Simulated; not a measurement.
# NbP: magnetic order and moments, part 2 of 2

This session on NbP sets out to relax the cell, then find which magnetic order is lowest.

DFT PBEsol, scalar-relativistic, plane waves, PAW for the base; runs at other levels say so in their headings and inputs. Earlier steps stand in the parts before. Steps at another level of theory say so in their titles or inputs.

## Step 6: Magnetic start: antiferromagnetic, doubled cell, propagation vector (0, 0, 1/2)

The input, input.yaml:

```yaml
crystal:
  lattice:
    - [0.0, 2.7638368698, 2.7638368698]
    - [2.7638368698, 0.0, 2.7638368698]
    - [5.5276737397, 5.5276737397, 0.0]
  atoms:
    - { symbol: Nb, position: [1.0, 0.0, 0.0], spin: 1.0 }
    - { symbol: P, position: [0.25, 0.25, 0.125] }
    - { symbol: Nb, position: [1.0, 0.0, 0.5], spin: -1.0 }
    - { symbol: P, position: [0.25, 0.25, 0.625] }
basis:
  ecutwfc: 420
kpoints:
  mp_grid: { grid: [14, 14, 7] }
hamiltonian:
  xc: pbesol
scf:
  occupations: { method: gaussian, width: 0.1 }
  lower_state_search: "off"
output:
  forces: true
  stress: true
  eigenvalues: true
  populations: true
magnetization:
  spin_polarized: true
```

The run is started by

```bash
dft run input.yaml --threads 1 --pin off --max-ram 2560MiB --backend cpu --events-out ev --progress --plain --runs-dir out
```

The log of the run, cut to the lines that bear on the results:

```text
Warning: RAYON_NUM_THREADS=1 ignored (pool sized by the plan → 1); use --threads N
[...]
Pseudopotentials: kind: paw
Pseudopotential: Nb, paw, valence charge 13, recommended cutoff 420 eV (normal), Nb.paw
Pseudopotential: P, paw, valence charge 5, recommended cutoff 420 eV (normal), P.paw
Functional definition: PBEsol
[...]
Crystal: 4 atoms, lattice volume = 84.450 Å³
Basis set: ecut = 420 eV, 1701 PW (Γ), exchange–correlation on 54×54×108 points (8 copies of the dense FFT grid, shifted against one another)
Bands: 23, of which v1, the nominal top of the filled ones, is band 18 counted from 1 (17 counted from 0)
Symmetry: 6 space group operations
Space group: R3m (ITA 160), of the structure as read, at distance tolerance 4.4e-5 Å
Magnetic group: BNS 160.68 (UNI 1298), of the structure as read, at distance tolerance 4.4e-5 Å
k-points: 144 of 1372 (time reversal used)
[...]
Starting moments: Σ|m| = 2 μB on 2 of 4 sites
Starting magnetic order: antiferromagnet; a translation exchanges its spin sublattices: spin-degenerate at every k-point
[...]
WARN: the starting moments were not kept: the SCF closed with an absolute magnetisation of 2.8e-5 μB, where they sum to 2 μB in size (2 sites). That is at most 0.1 of that sum. Measured as dr2_m measures the in/out step, that magnetisation stands 8.3e-11 eV from none, at or under the [...]
Per-site moments (μB) at R_I (Å): [(7.752434581539931e-6, 0.987340588231666), (3.3172246561768205e-8, 0.987340588231666), (-7.752434581539931e-6, 0.987340588231666), (-3.3172246561767484e-8, 0.987340588231666)]
Free energy (F): -10471.085261 eV
[...]
E sigma→0 (E₀):  -10471.074531 eV
Entropy (-TS):   -0.021460 eV (-5.365 meV/atom)
Fermi energy:    10.454872 eV
[...]
--- Forces (eV/Å), atoms counted from 1 ---
  atom   1  Nb    -0.00000026    -0.00000026     0.00000026
  atom   2  P     -0.00000016    -0.00000016     0.00000016
  atom   3  Nb    -0.00000026    -0.00000026     0.00000026
  atom   4  P     -0.00000016    -0.00000016     0.00000016
[...]
--- Stress (GPa, compression-positive) ---
        0.019786       0.000003      -0.000003
        0.000003       0.019786      -0.000003
       -0.000003      -0.000003       0.019786
  P = ⅓ Tr σ = 0.0198 GPa (0.198 kbar)
--- Band table (eV; the first three rows and the last of 288) ---
[... band rows left out ...]
[...]
--- Löwdin populations: 4 sites ---
  site symbol       q [e]    m [muB]
     0     Nb     12.8143     0.0000
     1      P      5.0670    -0.0000
     2     Nb     12.8143    -0.0000
     3      P      5.0670     0.0000
  spilling = 0.006591 (of n_electrons = 36.000000)
```

It took 1.9 min on 1 thread of Intel Xeon at 2.50GHz (Skylake/Cascade Lake), shared host; peak memory 0.59 GiB.

Read-out: -2617.7686 eV/atom at zero smearing, pressure 0.02 GPa and no gap on the mesh. The moments have vanished. The log warns that the starting moments were lost.

## Step 7: The magnetic starts in order of energy

All runs keep the base geometry. A propagation vector, in units of the reciprocal vectors, doubles the cell. Energies are extrapolated to zero smearing. The moments by site are integrated in spheres around the atoms, sized by the neighbour distance.

| start | ends | energy above the lowest (meV/atom) | site moments (μB) | gap on the mesh (eV) | pressure (GPa) | CPU time |
| --- | --- | --- | --- | --- | --- | --- |
| no spin | non-magnetic (imposed) | 0.00 | none | metal | 0.0 | 42 s |
| large parallel starting moments | non-magnetic | 0.00 | none over 0.05 | metal | 0.0 | 48 s |
| antiferromagnetic, doubled cell, propagation vector (0, 0, 1/2) | non-magnetic | 0.00 | none over 0.05 | metal | 0.0 | 1.8 min |

## Step 8: Start: no spin polarisation, with r2SCAN

The input, input.yaml:

```yaml
crystal:
  lattice:
    - [0.0, 2.7638368698, 2.7638368698]
    - [2.7638368698, 0.0, 2.7638368698]
    - [2.7638368698, 2.7638368698, 0.0]
  atoms:
    - { symbol: Nb, position: [0.0, 0.0, 0.0] }
    - { symbol: P, position: [0.25, 0.25, 0.25] }
basis:
  ecutwfc: 500
kpoints:
  mp_grid: { grid: [14, 14, 14] }
hamiltonian:
  xc: r2scan
scf:
  occupations: { method: gaussian, width: 0.1 }
  lower_state_search: "off"
output:
  forces: true
  stress: true
  eigenvalues: true
```

The run is started by

```bash
dft run input.yaml --threads 1 --pin off --max-ram 2560MiB --backend cpu --events-out ev --progress --plain --runs-dir out
```

The log of the run, cut to the lines that bear on the results:

```text
Warning: RAYON_NUM_THREADS=1 ignored (pool sized by the plan → 1); use --threads N
[...]
[... 1 set-up line as earlier in the session ...]
Pseudopotential: Nb, paw, valence charge 13, recommended cutoff 500 eV (meta_gga), Nb.paw
Pseudopotential: P, paw, valence charge 5, recommended cutoff 500 eV (meta_gga), P.paw
Functional definition: r2SCAN
[...]
Crystal: 2 atoms, lattice volume = 42.225 Å³
Basis set: ecut = 500 eV, 1067 PW (Γ), exchange–correlation on 120×120×120 points (64 copies of the dense FFT grid, shifted against one another)
Bands: 13, of which v1, the nominal top of the filled ones, is band 9 counted from 1 (8 counted from 0)
[... 2 set-up lines as earlier in the session ...]
k-points: 104 of 2744 (time reversal used)
[...]
SCF iter   1: F=-5323.095720 eV  HF=-5323.130450 eV  |F-HF|=3.47e-2  |Δ(HF+E_count)|=         —  Δρ=9.42e-3  dr2=5.65e-2  dr2_τ=2.94e-2  ethr=1.77e-3  ⟨swp⟩=5.7  Hψ=8752  notcnv=0
[...]
SCF iter   7: F=-5323.127525 eV  HF=-5323.127525 eV  |F-HF|=7.42e-9  |Δ(HF+E_count)|=   1.08e-6  Δρ=5.24e-6  dr2=1.22e-8  dr2_τ=1.20e-9  ethr=5.56e-10  ⟨swp⟩=5.0  Hψ=7967  notcnv=0
[...]
SCF converged after 7 iterations
Free energy (F): -5323.127525 eV
[...]
E sigma→0 (E₀):  -5323.122260 eV
Entropy (-TS):   -0.010530 eV (-5.265 meV/atom)
Fermi energy:    10.663262 eV
[...]
--- Forces (eV/Å), atoms counted from 1 ---
  atom   1  Nb     0.00000000    -0.00000000     0.00000000
  atom   2  P      0.00000000     0.00000000     0.00000000
[...]
--- Stress (GPa, compression-positive) ---
        2.795302       0.000000      -0.000000
       -0.000000       2.795302      -0.000000
       -0.000000       0.000000       2.795302
  P = ⅓ Tr σ = 2.7953 GPa (27.953 kbar)
--- Band table (eV; the first three rows and the last of 104) ---
  k-point 0: bands = ["-46.4938", "-21.8671", "-21.8671", "-21.8671", "-1.5175", "6.4793", "6.4793", "6.4793", "10.7041", "10.7041", "14.0163", "16.6556", "16.6556"]
[...]
```

Run time: 23 s. Hardware: 1 thread of Intel Xeon at 2.50GHz (Skylake/Cascade Lake), shared host; peak memory 0.52 GiB.

This run gives -2661.5611 eV/atom at zero smearing, pressure 2.80 GPa and no gap on the mesh.

## Step 9: Magnetic start with r2SCAN: large parallel starting moments

input.yaml: that of step 8 with these lines changed.

```diff
@@ -6,3 +6,3 @@
   atoms:
-    - { symbol: Nb, position: [0.0, 0.0, 0.0] }
+    - { symbol: Nb, position: [0.0, 0.0, 0.0], spin: 2.5 }
     - { symbol: P, position: [0.25, 0.25, 0.25] }
@@ -21 +21,8 @@
   eigenvalues: true
+  populations: true
+  write_density: true
+  write_potential: true
+  elf: true
+  volumetric_format: npy
+magnetization:
+  spin_polarized: true
```

The run is started by

```bash
dft run input.yaml --threads 1 --pin off --max-ram 2560MiB --backend cpu --events-out ev --progress --plain --runs-dir out
```

The log of the run, cut to the lines that bear on the results:

```text
Warning: RAYON_NUM_THREADS=1 ignored (pool sized by the plan → 1); use --threads N
[...]
[... 4 set-up lines as earlier in the session ...]
[...]
Crystal: 2 atoms, lattice volume = 42.225 Å³
Basis set: ecut = 500 eV, 1067 PW (Γ), exchange–correlation on 120×120×120 points (64 copies of the dense FFT grid, shifted against one another)
Bands: 15, of which v1, the nominal top of the filled ones, is band 9 counted from 1 (8 counted from 0)
[... 2 set-up lines as earlier in the session ...]
Magnetic group: BNS 216.74 (UNI 1576), of the structure as read, at distance tolerance 3.5e-5 Å
k-points: 104 of 2744 (time reversal used)
[...]
Starting moments: Σ|m| = 2.5 μB on 1 of 2 sites
[...]
WARN: the starting moments were not kept: the SCF closed with an absolute magnetisation of 5.4e-4 μB, where they sum to 2.5 μB in size (1 site). That is at most 0.1 of that sum. Measured as dr2_m measures the in/out step, that magnetisation stands 5.9e-8 eV from none, at or under the [...]
Absolute magnetization: 0.0005 μB (∫|ρ↑−ρ↓|, with the PAW one-centre terms)
Spin contamination: 0.0000 ħ² per cell (⟨S²⟩ above its minimum at these occupations)
Per-site moments (μB) at R_I (Å): [(0.00032551547948719134, 0.9873405882296814), (-8.468050640572037e-6, 0.9873405882296814)]
Free energy (F): -5323.127525 eV
[...]
E sigma→0 (E₀):  -5323.122260 eV
Entropy (-TS):   -0.010530 eV (-5.265 meV/atom)
Fermi energy:    10.663282 eV
[...]
--- Forces (eV/Å), atoms counted from 1 ---
  atom   1  Nb     0.00000000    -0.00000000     0.00000000
  atom   2  P      0.00000000     0.00000000     0.00000000
[...]
--- Stress (GPa, compression-positive) ---
        2.795252      -0.000000      -0.000000
       -0.000000       2.795252      -0.000000
       -0.000000      -0.000000       2.795252
  P = ⅓ Tr σ = 2.7953 GPa (27.953 kbar)
--- Band table (eV; the first three rows and the last of 208) ---
  k-point 0 ↑: bands = ["-46.4939", "-21.8673", "-21.8673", "-21.8673", "-1.5175", "6.4793", "6.4793", "6.4793", "10.7039", "10.7039", "14.0164", "16.6556", "16.6556", "16.6556", "19.7869"]
[...]
--- Löwdin populations: 2 sites ---
  site symbol       q [e]    m [muB]
     0     Nb     12.7528     0.0005
     1      P      5.1245    -0.0001
  spilling = 0.006814 (of n_electrons = 18.000000)
```

Wall time 3 min (1 thread of Intel Xeon at 2.50GHz (Skylake/Cascade Lake), shared host); peak memory 0.6 GiB.

Site by site:

| atom | Löwdin electrons |
| --- | --- |
| Nb1 | 12.75 |
| P2 | 5.12 |

The maps below are laid out on this run's own conventional cell (a, b, c = 5.528, 5.528, 5.528 Å).

Density in a lattice plane of the grid's cell (edges 5.53 and 5.53 Å, at 0.000 of the third edge), which holds Nb.

Ten even steps from ' ' (0.03 e/Å³) to '@' (4.89 e/Å³):
```
@@@@##==..                              ..==##@@
##**==::                                  ::==**
::::..                                      ..::
                                                
                                                
                                                
                    ..::::::..                  
                  ::==**##**==::                
                ..==##@@@@@@##==..              
                ..++@@@@%%@@@@++..              
                ..==##@@@@@@##==..              
                  ::==**##**==::                
                    ..::::::..                  
                                                
                                                
                                                
::::..                                      ..::
##**==::                                  ::==**
@@@@##==..                              ..==##@@
%%@@@@++..                              ..++@@@@
```
Columns run along the first of these edges and rows up along the second, over one cell in 24 and 20 even steps from the bottom left corner. Atoms in the plane (fractional): Nb at (0.00, 0.00), Nb at (0.50, 0.50).

ELF in the same plane.

Values, 12 rows by 12 columns:
```
0.69 0.73 0.27 0.18 0.21 0.08 0.04 0.08 0.21 0.18 0.27 0.73
0.38 0.27 0.26 0.51 0.46 0.21 0.09 0.21 0.46 0.51 0.26 0.27
0.08 0.18 0.51 0.66 0.51 0.18 0.08 0.19 0.51 0.66 0.51 0.18
0.09 0.21 0.46 0.51 0.26 0.27 0.38 0.27 0.26 0.51 0.46 0.21
0.04 0.08 0.21 0.18 0.27 0.73 0.69 0.73 0.27 0.19 0.21 0.08
0.02 0.04 0.09 0.08 0.38 0.69 0.04 0.69 0.38 0.08 0.09 0.04
0.04 0.08 0.21 0.18 0.27 0.73 0.69 0.73 0.27 0.18 0.21 0.08
0.09 0.21 0.46 0.51 0.26 0.27 0.38 0.27 0.26 0.51 0.46 0.21
0.08 0.19 0.51 0.66 0.51 0.18 0.08 0.18 0.51 0.66 0.51 0.18
0.38 0.27 0.26 0.51 0.46 0.21 0.09 0.21 0.46 0.51 0.26 0.27
0.69 0.73 0.27 0.19 0.21 0.08 0.04 0.08 0.21 0.18 0.27 0.73
0.04 0.69 0.38 0.08 0.09 0.04 0.02 0.04 0.09 0.08 0.38 0.69
```
Columns run along the first of these edges and rows up along the second, over one cell in 12 and 12 even steps from the bottom left corner. Atoms in the plane (fractional): Nb at (0.00, 0.00), Nb at (0.50, 0.50).

Both are smooth fields of the valence electrons: close to the nuclei they are not physical.

Outside the cores ELF peaks at 0.84 on the P–Nb line, 0.8 Å from P.

This run gives -2661.5611 eV/atom at zero smearing, pressure 2.80 GPa and no gap on the mesh. The moments have vanished. The log warns that the starting moments were lost; that the state wasn't tested for a lower one.

## Step 10: The magnetic starts in order of energy with r2SCAN

All runs keep the base geometry. Energies are extrapolated to zero smearing. Site moments are spin moments in atom-centred spheres that scale with the neighbour distance.

| start | ends | energy above the lowest (meV/atom) | site moments (μB) | gap on the mesh (eV) | pressure (GPa) | CPU time |
| --- | --- | --- | --- | --- | --- | --- |
| no spin | non-magnetic (imposed) | 0.00 | none | metal | 2.8 | 22 s |
| large parallel starting moments | non-magnetic | 0.00 | none over 0.05 | metal | 2.8 | 3 min |

## Step 11: Summary of results

This closing draws on all 2 parts. Changes of volume or cell count from the first structure of part 1.

```
                                                               quantity                                                                      value
                                            relaxed cell (conventional)  a = 5.528 Å, b = 5.528 Å, c = 5.528 Å, α = 90.00°, β = 90.00°, γ = 90.00°
                                                   space group (0.01 Å)                                                            F-43m (No. 216)
                                                                 volume                                                              21.11 Å³/atom
formation energy (elements from runs with the same settings, not shown)                                                              -0.02 eV/atom
                                                         magnetic state                                  non-magnetic from all starts in the table
                                             magnetic state with r2SCAN                                  non-magnetic from all starts in the table
```

The cell grew by 8.2 % in volume on relaxing. No start in the table keeps a moment. No start in the table with r2SCAN keeps a moment.
